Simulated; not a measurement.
**CHBS₂ with the probe Li+: a probe moved round a molecule**

How does the energy of CHBS₂ (SMILES S=C1BS1) with the probe Li+ change over two coordinates at once? A grid of runs gives the map.

Method: RKS PBE-D4/def2-SVP; program: unnamed code.

## Step 1: Where the work starts

SMILES `S=C1BS1`, 5 atoms, charge 0, spin multiplicity 1.

Atoms are counted from 1 here; the program's logs count them from 0.

Bond lengths: S1–C2 1.595 Å, C2–B3 1.495 Å, C2–S4 1.965 Å, B3–S4 1.775 Å, B3–H5 1.203 Å. Angles: S1–C2–B3 165.3°, S1–C2–S4 134.8°, B3–C2–S4 59.9°, C2–B3–S4 73.3°, C2–B3–H5 147.4°, S4–B3–H5 139.3°, C2–S4–B3 46.8°.

Geometry (Å):

```tsv
atom	x (Å)	y (Å)	z (Å)
S1	-0.6505	-1.7380	1.3564
C2	-0.2224	-0.5416	0.3918
B3	0.5042	0.5602	-0.3107
S4	-1.0925	0.4349	-1.0751
H5	1.5111	1.2110	-0.4039
```

This geometry comes from a loose relaxation at PBE in a small basis, which is not shown.

## Step 2: The minimum at this level

The input, input.yaml:

```yaml
crystal:
  periodic: [false, false, false]
  atoms:
    - { symbol: S, position_ang: [-0.650489, -1.738027, 1.356409] }
    - { symbol: C, position_ang: [-0.222421, -0.541611, 0.391798] }
    - { symbol: B, position_ang: [0.504205, 0.56015, -0.310706] }
    - { symbol: S, position_ang: [-1.092536, 0.434928, -1.075078] }
    - { symbol: H, position_ang: [1.511141, 1.210961, -0.403923] }
basis:
  gaussian: { orbitals: def2-SVP }
hamiltonian:
  xc: pbe
  dispersion: d4
output:
  forces: true
relax:
  f_tol: 0.003
  max_steps: 120
```

Run with:

```bash
$ dft run input.yaml --threads 1 --pin off --max-ram 2560MiB --backend cpu --events-out ev --progress --plain --runs-dir out
```

What it wrote:

```text
Warning: RAYON_NUM_THREADS=1 ignored (pool sized by the plan → 1); use --threads N
The last accepted step is kept in <dir> (removed where the run ends without a failure and the disk answers)
Engine: dft, aarch64-unknown-linux-gnu
Functional definition: PBE
  parameter kappa = 0.804
  parameter beta = 0.06672455060314922
  exchange = pbe_x(kappa = kappa, mu = beta*pi^2/3)
  correlation = pbe_c(beta = beta)
780 factors; their error is unknown
mean field evaluation 1: about -23372.6775 eV, gradient 5.1e1 eV
mean field evaluation 2: about -23339.6418 eV, gradient 1.1e2 eV
mean field evaluation 4: about -23379.3013 eV, gradient 1.3e1 eV
mean field evaluation 8: about -23379.8750 eV, gradient 6.2e-2 eV
mean field evaluation 16: about -23379.8272 eV, gradient 4.2e-5 eV
mean field -23379.82722593 eV, -859.1928031370 hartree, gradient 4.2e-5 eV, S^2 0.000000; 0 other end points of the search recorded, 0 dependent functions left out
the calculation of the forces begins
reference -23379.82725031 eV, -859.1928040327 hartree; 22, 22 occupied and 47, 47 virtual orbitals, 780 factors
relax step   1: F+E_penalty+E_count = -23379.96766394 eV  Δ(F+E_penalty+E_count) = +0.000e0 eV  max|allowed force component| = 2.008e-2 eV/Å  Δτ_max = 0.0000 Å  (26 SCF iters, accepted)
these checks for a lower state are left out or cut short: starts, cluster_reference, orbital_swaps, neighbouring_geometries, increment
780 factors; their error is unknown
mean field -23379.82724489 eV, -859.1928038335 hartree, gradient 1.5e-5 eV, S^2 0.000000; 0 other end points of the search recorded, 0 dependent functions left out
the calculation of the forces begins
reference -23379.82726926 eV, -859.1928047293 hartree; 22, 22 occupied and 47, 47 virtual orbitals, 780 factors
relax step   2: F+E_penalty+E_count = -23379.96767868 eV  Δ(F+E_penalty+E_count) = -1.473e-5 eV  max|allowed force component| = 6.367e-3 eV/Å  Δτ_max = 0.0006 Å  (20 SCF iters, accepted)
these checks for a lower state are left out or cut short: starts, cluster_reference, orbital_swaps, neighbouring_geometries, increment
780 factors; their error is unknown
mean field -23379.82725048 eV, -859.1928040391 hartree, gradient 2.9e-5 eV, S^2 0.000000; 0 other end points of the search recorded, 0 dependent functions left out
the calculation of the forces begins
reference -23379.82727486 eV, -859.1928049350 hartree; 22, 22 occupied and 47, 47 virtual orbitals, 780 factors
relax step   3: F+E_penalty+E_count = -23379.96768110 eV  Δ(F+E_penalty+E_count) = -2.426e-6 eV  max|allowed force component| = 1.380e-3 eV/Å  Δτ_max = 0.0003 Å  (19 SCF iters, accepted)
780 factors; their error is unknown
mean field evaluation 32: about -23379.8635 eV, gradient 1.9e0 eV
mean field -23379.82725048 eV, -859.1928040391 hartree, gradient 2.9e-5 eV, S^2 0.000000; 1 other end points of the search recorded, 0 dependent functions left out
the calculation of the forces begins
reference -23379.82727486 eV, -859.1928049350 hartree; 22, 22 occupied and 47, 47 virtual orbitals, 780 factors
Total energy: -23379.96770548 eV, -859.1979656651 hartree
Atom 0 at    -0.650262    -1.738054     1.356454 Å, force     0.000608     0.000622    -0.000291 eV/Å
Atom 1 at    -0.222795    -0.541662     0.391833 Å, force    -0.000472    -0.000917     0.000929 eV/Å
Atom 2 at     0.504053     0.560122    -0.310741 Å, force     0.001380     0.000039    -0.000191 eV/Å
Atom 3 at    -1.093140     0.434782    -1.075313 Å, force    -0.000823     0.000550    -0.000831 eV/Å
Atom 4 at     1.512044     1.211213    -0.403732 Å, force    -0.000694    -0.000293     0.000384 eV/Å
Dipole moment:     0.071571     0.119794    -0.080527 e Å
```

It took 5.7 s on 1 thread of Arm Neoverse V1, shared host; peak memory 0.13 GiB.

Energy and force along the way:

```tsv
step	energy from step 1 (eV)	largest force component (eV/Å)
1	0.0000	0.0201
2	0.0000	0.0064
3	0.0000	0.0014
```

Bond lengths before and after, largest changes first:

```tsv
bond	before (Å)	after (Å)	change (Å)
B3–H5	1.203	1.204	+0.001
B3–S4	1.775	1.775	+0.001
C2–S4	1.965	1.966	+0.000
S1–C2	1.595	1.595	-0.000
C2–B3	1.495	1.495	+0.000
```

## Step 3: The part Li+ alone

The input, input.yaml:

```yaml
crystal:
  periodic: [false, false, false]
  atoms:
    - { symbol: Li, position_ang: [0.0, 0.0, 0.0] }
total_charge: 1
basis:
  gaussian: { orbitals: def2-SVP }
hamiltonian:
  xc: pbe
```

Run with:

```bash
$ dft run input.yaml --threads 1 --pin off --max-ram 2560MiB --backend cpu --events-out ev --progress --plain --runs-dir out
```

What it wrote:

```text
Warning: RAYON_NUM_THREADS=1 ignored (pool sized by the plan → 1); use --threads N
[... 6 set-up lines as earlier in the session ...]
37 factors; integrals over basis functions are off by at most 3.2e-5 eV
mean field evaluation 1: about -197.3327 eV, gradient 6.8e-2 eV
mean field evaluation 2: about -197.3327 eV, gradient 6.8e-2 eV
mean field evaluation 4: about -197.3327 eV, gradient 7.4e-7 eV
mean field -197.33272491 eV, -7.2518438835 hartree, gradient 6.3e-5 eV, S^2 0.000000; 0 other end points of the search recorded, 0 dependent functions left out
reference -197.33274419 eV, -7.2518445920 hartree; 1, 1 occupied and 8, 8 virtual orbitals, 37 factors
Total energy: -197.33274419 eV, -7.2518445920 hartree
```

It took 0.12 s on 1 thread of Arm Neoverse V1, shared host; peak memory 0.06 GiB.

## Step 4: Setting up the map

The probe is moved over a plane parallel to the molecule's main plane, 2.10 Å above it (x and y are the axes of that plane, centred on the molecule).

The axes are (1) x of the probe's Li atom: 17 values from −3.36 Å; (2) y of the probe's Li atom: 17 values from −3.36 Å.

Nothing else is relaxed (molecule and probe rigid). Energies count from molecule and probe far apart, each relaxed in its own basis (no counterpoise correction). Points are written as (first, second).

The probe Li+ moves over a plane: parallel to the molecule's main plane, 2.10 Å above it. The molecule is turned into the frame of its main axes, as the inputs below show.

Of the runs on the grid, 3 are shown in the steps below; the others differ only in the two coordinates.

## Step 5: Grid point (−0.42 Å, 2.52 Å)

The input, input.yaml:

```yaml
crystal:
  periodic: [false, false, false]
  atoms:
    - { symbol: S, position_ang: [1.912302, -0.18474, -2.0e-06] }
    - { symbol: C, position_ang: [0.358579, 0.176535, 4.0e-06] }
    - { symbol: B, position_ang: [-0.96359, 0.874903, -2.0e-06] }
    - { symbol: S, position_ang: [-1.307292, -0.866698, 0.0] }
    - { symbol: H, position_ang: [-1.556442, 1.922346, -0.000245] }
    - { symbol: Li, position_ang: [-0.42, 2.52, 2.1] }
total_charge: 1
basis:
  gaussian: { orbitals: def2-SVP }
hamiltonian:
  xc: pbe
  dispersion: d4
output:
  forces: true
```

Run with:

```bash
$ dft run input.yaml --threads 1 --pin off --max-ram 2560MiB --backend cpu --events-out ev --progress --plain --runs-dir out
```

What it wrote:

```text
Warning: RAYON_NUM_THREADS=1 ignored (pool sized by the plan → 1); use --threads N
[... 6 set-up lines as earlier in the session ...]
916 factors; their error is unknown
mean field evaluation 1: about -23559.9664 eV, gradient 8.1e1 eV
mean field evaluation 2: about -23450.7848 eV, gradient 1.6e2 eV
mean field evaluation 4: about -23576.9606 eV, gradient 1.4e1 eV
mean field evaluation 8: about -23577.5700 eV, gradient 2.4e-1 eV
mean field evaluation 16: about -23577.5092 eV, gradient 3.1e-4 eV
mean field -23577.50917706 eV, -866.4574808473 hartree, gradient 1.3e-5 eV, S^2 0.000000; 1 other end points of the search recorded, 0 dependent functions left out
the calculation of the forces begins
reference -23577.50923005 eV, -866.4574827945 hartree; 23, 23 occupied and 55, 55 virtual orbitals, 916 factors
Total energy: -23577.74822651 eV, -866.4662657525 hartree
Atom 0 at     1.912302    -0.184740    -0.000002 Å, force    -0.075361     0.114978     0.011073 eV/Å
Atom 1 at     0.358579     0.176535     0.000004 Å, force     0.240675     0.109049     0.250396 eV/Å
Atom 2 at    -0.963590     0.874903    -0.000002 Å, force     0.056221    -0.879673    -0.252346 eV/Å
Atom 3 at    -1.307292    -0.866698     0.000000 Å, force    -0.139872     0.411599    -0.058264 eV/Å
Atom 4 at    -1.556442     1.922346    -0.000245 Å, force    -0.164990     0.304810     0.206451 eV/Å
Atom 5 at    -0.420000     2.520000     2.100000 Å, force     0.083327    -0.060763    -0.157310 eV/Å
Dipole moment:    -0.543946     2.139437     1.661395 e Å
```

It took 2.7 s on 1 thread of Arm Neoverse V1, shared host; peak memory 0.11 GiB.

On the map this point reads −0.45 eV.

## Step 6: Point (2.52 Å, 0.84 Å)

input.yaml, as its differences from that of step 5:

```diff
@@ -8,3 +8,3 @@
     - { symbol: H, position_ang: [-1.556442, 1.922346, -0.000245] }
-    - { symbol: Li, position_ang: [-0.42, 2.52, 2.1] }
+    - { symbol: Li, position_ang: [2.52, 0.84, 2.1] }
 total_charge: 1
```

Run with:

```bash
$ dft run input.yaml --threads 1 --pin off --max-ram 2560MiB --backend cpu --events-out ev --progress --plain --runs-dir out
```

What it wrote:

```text
Warning: RAYON_NUM_THREADS=1 ignored (pool sized by the plan → 1); use --threads N
[... 6 set-up lines as earlier in the session ...]
916 factors; their error is unknown
mean field evaluation 1: about -23561.7804 eV, gradient 7.7e1 eV
mean field evaluation 2: about -23446.0373 eV, gradient 1.6e2 eV
mean field evaluation 4: about -23564.1772 eV, gradient 6.1e1 eV
mean field evaluation 8: about -23578.1411 eV, gradient 3.2e-1 eV
mean field evaluation 16: about -23578.0800 eV, gradient 1.7e-3 eV
mean field -23578.08002085 eV, -866.4784589697 hartree, gradient 1.2e-5 eV, S^2 0.000000; 0 other end points of the search recorded, 0 dependent functions left out
the calculation of the forces begins
reference -23578.08010755 eV, -866.4784621557 hartree; 23, 23 occupied and 55, 55 virtual orbitals, 916 factors
Total energy: -23578.24199588 eV, -866.4844114421 hartree
Atom 0 at     1.912302    -0.184740    -0.000002 Å, force     1.216583    -0.453669     0.037711 eV/Å
Atom 1 at     0.358579     0.176535     0.000004 Å, force    -2.051937    -0.287579     0.292843 eV/Å
Atom 2 at    -0.963590     0.874903    -0.000002 Å, force    -0.217858     0.441872     0.026885 eV/Å
Atom 3 at    -1.307292    -0.866698     0.000000 Å, force     0.970305     0.284562    -0.221169 eV/Å
Atom 4 at    -1.556442     1.922346    -0.000245 Å, force     0.044826    -0.056602     0.004170 eV/Å
Atom 5 at     2.520000     0.840000     2.100000 Å, force     0.038082     0.071415    -0.140440 eV/Å
Dipole moment:     1.228999     0.820094     1.544746 e Å
```

Wall time 2.4 s (1 thread of Arm Neoverse V1, shared host); peak memory 0.11 GiB.

Energy on the map's scale: −0.94 eV.

## Step 7: Grid point (1.68 Å, 3.36 Å)

input.yaml, as its differences from that of step 6:

```diff
@@ -8,3 +8,3 @@
     - { symbol: H, position_ang: [-1.556442, 1.922346, -0.000245] }
-    - { symbol: Li, position_ang: [2.52, 0.84, 2.1] }
+    - { symbol: Li, position_ang: [1.68, 3.36, 2.1] }
 total_charge: 1
```

Run with:

```bash
$ dft run input.yaml --threads 1 --pin off --max-ram 2560MiB --backend cpu --events-out ev --progress --plain --runs-dir out
```

What it wrote:

```text
Warning: RAYON_NUM_THREADS=1 ignored (pool sized by the plan → 1); use --threads N
[... 6 set-up lines as earlier in the session ...]
916 factors; their error is unknown
mean field evaluation 1: about -23560.1811 eV, gradient 8.0e1 eV
mean field evaluation 2: about -23450.1280 eV, gradient 1.6e2 eV
mean field evaluation 4: about -23576.5674 eV, gradient 1.8e1 eV
mean field evaluation 8: about -23577.4973 eV, gradient 2.4e-1 eV
mean field evaluation 16: about -23577.4365 eV, gradient 3.3e-4 eV
mean field -23577.43648725 eV, -866.4548095461 hartree, gradient 2.3e-5 eV, S^2 0.000000; 0 other end points of the search recorded, 0 dependent functions left out
the calculation of the forces begins
reference -23577.43654848 eV, -866.4548117962 hartree; 23, 23 occupied and 55, 55 virtual orbitals, 916 factors
Total energy: -23577.63749142 eV, -866.4621963128 hartree
Atom 0 at     1.912302    -0.184740    -0.000002 Å, force     0.409060     0.155243     0.150131 eV/Å
Atom 1 at     0.358579     0.176535     0.000004 Å, force    -0.709798    -0.124947     0.112135 eV/Å
Atom 2 at    -0.963590     0.874903    -0.000002 Å, force    -0.102881    -0.136553    -0.030915 eV/Å
Atom 3 at    -1.307292    -0.866698     0.000000 Å, force     0.390400     0.317851    -0.073618 eV/Å
Atom 4 at    -1.556442     1.922346    -0.000245 Å, force    -0.015936     0.053938     0.039277 eV/Å
Atom 5 at     1.680000     3.360000     2.100000 Å, force     0.029155    -0.265532    -0.197010 eV/Å
Dipole moment:     1.055679     3.059923     1.794897 e Å
```

Run time: 2.5 s. Hardware: 1 thread of Arm Neoverse V1, shared host; peak memory 0.11 GiB.

That is −0.34 eV from the zero.

## Step 8: All points together

289 points were computed. Energies in eV, from molecule and probe far apart, each relaxed in its own basis (no counterpoise correction); the table lists every other line.

```tsv
y of the probe's Li atom (Å) ↓, x of the probe's Li atom (Å) →	−3.36	−2.52	−1.68	−0.84	0.00	0.84	1.68	2.52	3.36
3.36	−0.11	−0.19	−0.26	−0.28	−0.29	−0.31	−0.34	−0.34	−0.29
2.52	−0.20	−0.32	−0.38	−0.41	−0.48	−0.54	−0.61	−0.61	−0.51
1.68	−0.30	−0.43	−0.39	−0.39	−0.52	−0.68	−0.82	−0.87	−0.75
0.84	−0.44	−0.51	−0.41	−0.32	−0.51	−0.72	−0.85	−0.94	−0.84
0.00	−0.59	−0.67	−0.49	−0.39	−0.56	−0.63	−0.64	−0.82	−0.83
−0.84	−0.67	−0.78	−0.56	−0.52	−0.74	−0.79	−0.78	−0.87	−0.79
−1.68	−0.65	−0.80	−0.77	−0.74	−0.79	−0.83	−0.90	−0.88	−0.72
−2.52	−0.50	−0.66	−0.71	−0.69	−0.69	−0.72	−0.76	−0.72	−0.55
−3.36	−0.31	−0.42	−0.49	−0.49	−0.46	−0.45	−0.47	−0.44	−0.35
```

On the same grid, charge on the probe (e):

```tsv
y of the probe's Li atom (Å) ↓, x of the probe's Li atom (Å) →	−3.36	−2.52	−1.68	−0.84	0.00	0.84	1.68	2.52	3.36
3.36	0.966	0.943	0.930	0.934	0.946	0.947	0.936	0.929	0.937
2.52	0.947	0.911	0.895	0.901	0.904	0.893	0.876	0.871	0.887
1.68	0.924	0.882	0.891	0.911	0.878	0.841	0.822	0.823	0.846
0.84	0.887	0.850	0.889	0.912	0.872	0.830	0.812	0.814	0.831
0.00	0.848	0.819	0.840	0.850	0.832	0.818	0.811	0.815	0.834
−0.84	0.831	0.810	0.819	0.813	0.790	0.790	0.806	0.818	0.841
−1.68	0.840	0.817	0.822	0.822	0.802	0.797	0.810	0.824	0.855
−2.52	0.873	0.846	0.841	0.848	0.854	0.850	0.845	0.852	0.883
−3.36	0.920	0.900	0.894	0.901	0.914	0.914	0.904	0.905	0.924
```

On the same grid, largest force on an atom (eV/Å):

| y of the probe's Li atom (Å) ↓, x of the probe's Li atom (Å) → | −3.36 | −2.52 | −1.68 | −0.84 | 0.00 | 0.84 | 1.68 | 2.52 | 3.36 |
| --- | --- | --- | --- | --- | --- | --- | --- | --- | --- |
| 3.36 | 0.74 | 0.95 | 1.02 | 0.86 | 0.57 | 0.42 | 0.73 | 0.86 | 0.82 |
| 2.52 | 0.78 | 1.05 | 1.34 | 1.22 | 0.59 | 0.67 | 1.14 | 1.29 | 1.16 |
| 1.68 | 0.88 | 1.06 | 1.22 | 1.19 | 0.63 | 0.95 | 1.59 | 1.75 | 1.51 |
| 0.84 | 1.17 | 1.34 | 1.27 | 1.40 | 0.72 | 1.06 | 1.87 | 2.09 | 1.77 |
| 0.00 | 1.44 | 1.63 | 1.53 | 1.18 | 0.73 | 1.08 | 2.01 | 2.21 | 1.85 |
| −0.84 | 1.58 | 1.77 | 1.75 | 1.74 | 0.88 | 0.94 | 1.91 | 2.11 | 1.78 |
| −1.68 | 1.50 | 1.66 | 1.64 | 1.34 | 1.01 | 0.77 | 1.62 | 1.82 | 1.57 |
| −2.52 | 1.24 | 1.33 | 1.36 | 1.29 | 0.85 | 0.60 | 1.21 | 1.39 | 1.25 |
| −3.36 | 0.93 | 0.98 | 1.07 | 1.00 | 0.71 | 0.48 | 0.79 | 0.95 | 0.89 |

Energy (eV) at eleven even steps along the easiest path on the interpolated surface, from its minimum near (2.52 Å, 0.84 Å): −0.95, −0.94, −0.92, −0.90, −0.88, −0.87, −0.87, −0.87, −0.88, −0.90, −0.92.

## Step 9: Results

```
                       quantity                                                                                value
                   lowest point                                   (2.52 Å, 0.84 Å) [nearest 1 S at 2.41 Å], −0.94 eV
         highest computed point                                          (−3.36 Å, 3.36 Å), 0.83 eV above the lowest
        charge on the probe (e)  0.783 at (0.42 Å, −1.26 Å) to 0.966 at (−3.36 Å, 3.36 Å); 0.814 at the lowest point
largest force on an atom (eV/Å)       0.42 at (0.84 Å, 3.36 Å) to 2.21 at (2.52 Å, 0.00 Å); 2.09 at the lowest point
        time for the whole task                                                      14 min on 1 thread, shared host
```

In words: The lowest computed point is at (2.52 Å, 0.84 Å) [nearest 1 S at 2.41 Å], −0.94 eV from molecule and probe far apart, each relaxed in its own basis (no counterpoise correction). Higher local minima lie near (2.10 Å, −1.68 Å) [nearest 1 S at 2.58 Å] (0.036 eV above the lowest at that grid point); (−2.10 Å, −1.68 Å) [nearest 1 S at 2.39 Å] (0.14 eV above the lowest at that grid point). The highest computed point, (−3.36 Å, 3.36 Å) [nearest 1 H at 3.12 Å], lies 0.83 eV above the lowest. On the interpolated surface the easiest way out of the lowest well to the well at (2.10 Å, −1.68 Å) [nearest 1 S at 2.58 Å] passes a barrier of about 0.081 eV. Near the minimum the curvatures are about 0.17 and 0.61 eV/Å² along the soft and the stiff direction. Between some neighbouring points the energy changes steeply; a change of electronic state there was not ruled out. Without a counterpoise correction the wells come out somewhat too deep.
